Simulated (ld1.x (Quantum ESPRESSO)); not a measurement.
**Probing ld1.x with odd inputs (Sc, PAW)**

Aim: generate and test a potential, then make single odd or senseless changes to its input and see how the program answers each.

Program: ld1.x (Quantum ESPRESSO) 7.5. Reference atom: LDA (PZ), scalar-relativistic, spherical and spin-unpolarised. All values are calculated.

11 further runs of the same task are left out: 8 that didn't finish, 3 set aside as unsound or not needed.

### 1 The atom and the settings

Typed settings, in words:

* element: scandium (Sc, Z = 21)
* type: PAW
* frozen core: [Ar]
* valence charge: 3
* reference configuration: 3d1 4s0 4p0 (charge +2)
* partial waves: 4s (bound, empty): rcut 2.30, rcutus 3.00 bohr; 4s channel at 0.9 Ry: rcut 2.30, rcutus 3.00 bohr; 4p (bound, empty): rcut 2.10, rcutus 2.40 bohr; 4p channel at 1.6 Ry: rcut 2.10, rcutus 2.40 bohr; 3d (bound): rcut 1.65, rcutus 2.30 bohr; 3d channel at 4 Ry: rcut 1.65, rcutus 2.30 bohr
* local potential: all-electron potential smoothed inside 2.20 bohr (lloc = -1)
* core correction: Bessel-smoothed model core inside 1.20 bohr
* augmentation charge: PSQ, inside the norm-conserving radii

The outer shells as boxes (Hund's rule for the drawing; the calculation is spin-unpolarised):

```
[Ar] core
3d [↑ ][  ][  ][  ][  ]
4s [  ]
4p [  ][  ][  ]
```

The nodes and maxima of the atom's own shells, from an earlier all-electron run, set the scale for the radii.

All-electron outer shells of the reference configuration (LDA (PZ), scalar-relativistic, ld1.x):

```json
{"shell": "3p", "level (eV)": "-48.97", "outermost node (bohr)": "0.39", "outermost maximum (bohr)": "0.97"}
{"shell": "3d", "level (eV)": "-18.13", "outermost node (bohr)": "–", "outermost maximum (bohr)": "1.07"}
{"shell": "4s", "level (eV)": "-15.84", "outermost node (bohr)": "1.31", "outermost maximum (bohr)": "2.70"}
{"shell": "4p", "level (eV)": "-11.62", "outermost node (bohr)": "1.44", "outermost maximum (bohr)": "3.18"}
{"shell": "4f", "level (eV)": "-3.80", "outermost node (bohr)": "–", "outermost maximum (bohr)": "6.56"}
```

### 2 The input that generates

Sc.in

```
 &input
   title='Sc', zed=21., rel=1, dft='PZ', iswitch=3,
   config='[Ar] 3d1 4s0 4p0',
   nld=3, rlderiv=3.25, eminld=-3.0, emaxld=5.0, deld=0.02
 /
 &inputp
   pseudotype=3, lpaw=.true., tm=.true., lloc=-1, rcloc=2.20,
   nlcc=.true., new_core_ps=.true., rcore=1.20,
   which_augfun='PSQ', rmatch_augfun_nc=.true.,
   file_pseudopw='Sc.UPF', file_wfcaegen='ae.wfc', file_wfcncgen='nc.wfc', file_beta='beta', file_chi='chi', file_wfcusgen='us.wfc'
 /
6
4S  1  0   0.00   0.00  2.30  3.00  0.0
4S  1  0   0.00   0.90  2.30  3.00  0.0
4P  2  1   0.00   0.00  2.10  2.40  0.0
4P  2  1   0.00   1.60  2.10  2.40  0.0
3D  3  2   1.00   0.00  1.65  2.30  0.0
3D  3  2   0.00   4.00  1.65  2.30  0.0
 &test
   configts(1)='3d1 4s0 4p0'
 /
```

Launch:

```bash
ld1.x < Sc.in > Sc.out
```

Output in Sc.out (without the banner and most projector matrices):

```text
     Program LD1 v.7.5
     --------------------------- All-electron run ----------------------------

     Sc
     scalar relativistic calculation

     atomic number is 21.00
     dft =PZ   lsd =0 sic =0 latt =0  beta=0.20 tr2=1.0E-14
     Exchange-correlation= PZ
                           (   1   1   0   0   0   0   0)
     mesh =1173 r(mesh) = 100.03074 a.u. xmin = -7.00 dx = 0.01250
     1 Ry =  13.60569312 eV, c = 137.03599908

     n l     nl                  e(Ry)          e(Ha)          e(eV)
     1 0     1S 1( 2.00)      -323.4653      -161.7326     -4400.9689
     2 0     2S 1( 2.00)       -35.9037       -17.9518      -488.4942
     2 1     2P 1( 6.00)       -29.6633       -14.8316      -403.5892
     3 0     3S 1( 2.00)        -5.1565        -2.5782       -70.1573
     3 1     3P 1( 6.00)        -3.5990        -1.7995       -48.9663
     3 2     3D 1( 1.00)        -1.3323        -0.6662       -18.1273
     4 0     4S 1( 0.00)        -1.1645        -0.5822       -15.8436
     4 1     4P 1( 0.00)        -0.8539        -0.4269       -11.6178

     final scf error:  3.8E-15 reached in  26 iterations

     Etot =   -1523.162165 Ry,    -761.581083 Ha,  -20723.676996 eV

     Ekin =    1533.884844 Ry,     766.942422 Ha,   20869.566477 eV
     Encl =   -3600.497310 Ry,   -1800.248655 Ha,  -48987.261491 eV
     Eh   =     616.969027 Ry,     308.484514 Ha,    8394.291251 eV
     Exc  =     -73.518727 Ry,     -36.759363 Ha,   -1000.273234 eV

     normalization and overlap integrals

     s(1S/1S) =  1.000000  <r> =   0.0732  <r2> =    0.0072  r(max) =   0.0476
     s(2S/2S) =  1.000000  <r> =   0.3446  <r2> =    0.1405  r(max) =   0.2845
     s(2P/2P) =  1.000000  <r> =   0.3081  <r2> =    0.1174  r(max) =   0.2329
     s(3S/3S) =  1.000000  <r> =   1.0753  <r2> =    1.3345  r(max) =   0.9213
     s(3P/3P) =  1.000000  <r> =   1.1639  <r2> =    1.5947  r(max) =   0.9685
     s(3D/3D) =  1.000000  <r> =   1.5609  <r2> =    3.0881  r(max) =   1.0703
     s(4S/4S) =  1.000000  <r> =   3.0384  <r2> =   10.4354  r(max) =   2.6993
     s(4P/4P) =  1.000000  <r> =   3.5792  <r2> =   14.5488  r(max) =   3.1755

     ------------------------ End of All-electron run ------------------------

     --------------------- Generating PAW atomic setup --------------------

      Generating local potential from pseudized AE potential:
      Matching radius rcloc =   2.2000

      Local pseudo, rcloc= 2.183 Estimated cut-off energy=     4.83 Ry

      Computing core charge for nlcc:

       r > 1.21 : true rho core
      Core charge pseudized with two Bessel functions
      Integrated core pseudo-charge :  10.18
      Wfc-us  4S rcutus= 3.021  Estimated cut-off energy=     5.10 Ry
      Wfc-us  4S rcutus= 3.021  Estimated cut-off energy=    10.09 Ry
      Wfc-us  4P rcutus= 2.412  Estimated cut-off energy=    11.84 Ry
      Wfc-us  4P rcutus= 2.412  Estimated cut-off energy=    15.67 Ry
      Wfc-us  3D rcutus= 2.294  Estimated cut-off energy=    22.18 Ry
      Wfc-us  3D rcutus= 2.294  Estimated cut-off energy=    26.23 Ry

     Required augmentation: PSQ   radius:    3.000000

     Q pseudized with Bessel functions
     Expected ecutrho=     146.0599 due to l1=  2   l2=  2

     Estimated PAW energy =  -74.050592 Ryd

     The PAW screened D coefficients
     1.29110     1.13907     0.00000     0.00000     0.00000     0.00000
     1.13907     1.11231     0.00000     0.00000     0.00000     0.00000
     0.00000     0.00000     0.07908     0.24406     0.00000     0.00000
     0.00000     0.00000     0.24406     0.53942     0.00000     0.00000
     0.00000     0.00000     0.00000     0.00000    -1.18191     0.11547
     0.00000     0.00000     0.00000     0.00000     0.11547     0.64871

     The PAW descreened D coefficients (US)
     0.58629     0.52469     0.00000     0.00000     0.00000     0.00000
     0.52469     0.60372     0.00000     0.00000     0.00000     0.00000
     0.00000     0.00000     0.42966     0.58851     0.00000     0.00000
     0.00000     0.00000     0.58851     0.78522     0.00000     0.00000
     0.00000     0.00000     0.00000     0.00000     1.27783     1.59701
     0.00000     0.00000     0.00000     0.00000     1.59701     1.12246

     ------------------- End of pseudopotential generation -------------------

     [... the all-electron block is printed once more ...]


     Computing logarithmic derivative in   3.23571

       Warning: n=2, l=1 expected 0 nodes, found 1
       Setting wfc to zero for this iteration
       (This warning will only be printed once per wavefunction)

       Zero norm: self consistency problem; state:  3 (l=  1, j=0.0)
     Computing logarithmic derivative in   3.23571
     Computing the partial wave expansion
     R is outside the sphere for l=    0 j= 0.00
     R is outside the sphere for l=    0 j= 0.00
     R is outside the sphere for l=    1 j= 0.00
     R is outside the sphere for l=    1 j= 0.00
     R is outside the sphere for l=    2 j= 0.00
     R is outside the sphere for l=    2 j= 0.00

     ---------------------- Testing the pseudopotential ----------------------

     Sc
     scalar relativistic calculation

     atomic number is 21.00   valence charge is  3.00
     dft = SLA  PZ   NOGX NOGC   lsd =0 sic =0 latt =0  beta=0.20 tr2=1.0E-14
     mesh =1173 r(mesh) = 100.03074 xmin = -7.00 dx = 0.01250

     n l     nl             e AE (Ry)        e PS (Ry)    De AE-PS (Ry)
     3 2     3D   1( 1.00)       -1.33233       -1.33233        0.00000
     1 0     4S   1( 0.00)       -1.16448       -1.16449        0.00000
     2 1     4P   1( 0.00)       -0.85389       -0.85389        0.00000

     eps = 6.1E-17  iter =  3

     Etot =   -1523.162165 Ry,    -761.581083 Ha,  -20723.676996 eV
     Etotps =   -74.050592 Ry,     -37.025296 Ha,   -1007.509635 eV

     Ekin =       6.824635 Ry,       3.412318 Ha,      92.853892 eV
     Encl =      -7.947824 Ry,      -3.973912 Ha,    -108.135651 eV
     Ehrt =       0.591321 Ry,       0.295661 Ha,       8.045338 eV
     Ecxc =     -73.518725 Ry,     -36.759363 Ha,   -1000.273215 eV
     (Ecc =     -14.653595 Ry,      -7.326798 Ha,    -199.372318 eV)

     ---------------------- End of pseudopotential test ----------------------
```

Run time: 2.8 s. Hardware: 1 thread, shared host. This counts the later configuration tests of the new file too.

Partial waves on a coarse radial grid (AE all-electron, PS pseudo):

| r (bohr) | 4p AE | 4p PS |
| --- | --- | --- |
| 0.150 | 0.1674 | -0.0012 |
| 0.300 | 0.0975 | -0.0043 |
| 0.450 | -0.0819 | -0.0079 |
| 0.600 | -0.2245 | -0.0098 |
| 0.750 | -0.2917 | -0.0074 |
| 0.900 | -0.2902 | 0.0018 |
| 1.050 | -0.2397 | 0.0201 |
| 1.200 | -0.1591 | 0.0489 |
| 1.350 | -0.0631 | 0.0886 |
| 1.500 | 0.0378 | 0.1383 |
| 1.650 | 0.1366 | 0.1963 |
| 1.800 | 0.2289 | 0.2596 |
| 1.950 | 0.3120 | 0.3248 |
| 2.100 | 0.3843 | 0.3880 |
| 2.250 | 0.4452 | 0.4457 |
| 2.400 | 0.4948 | 0.4948 |
| 2.550 | 0.5336 | 0.5336 |
| 2.700 | 0.5624 | 0.5624 |
| 2.850 | 0.5818 | 0.5818 |
| 3.000 | 0.5930 | 0.5930 |
| 3.150 | 0.5970 | 0.5970 |
| 3.300 | 0.5947 | 0.5947 |
| 3.450 | 0.5870 | 0.5870 |
| 3.600 | 0.5749 | 0.5749 |
| 3.750 | 0.5592 | 0.5592 |
| 3.900 | 0.5405 | 0.5405 |

(Continued in part 2 of 2.)
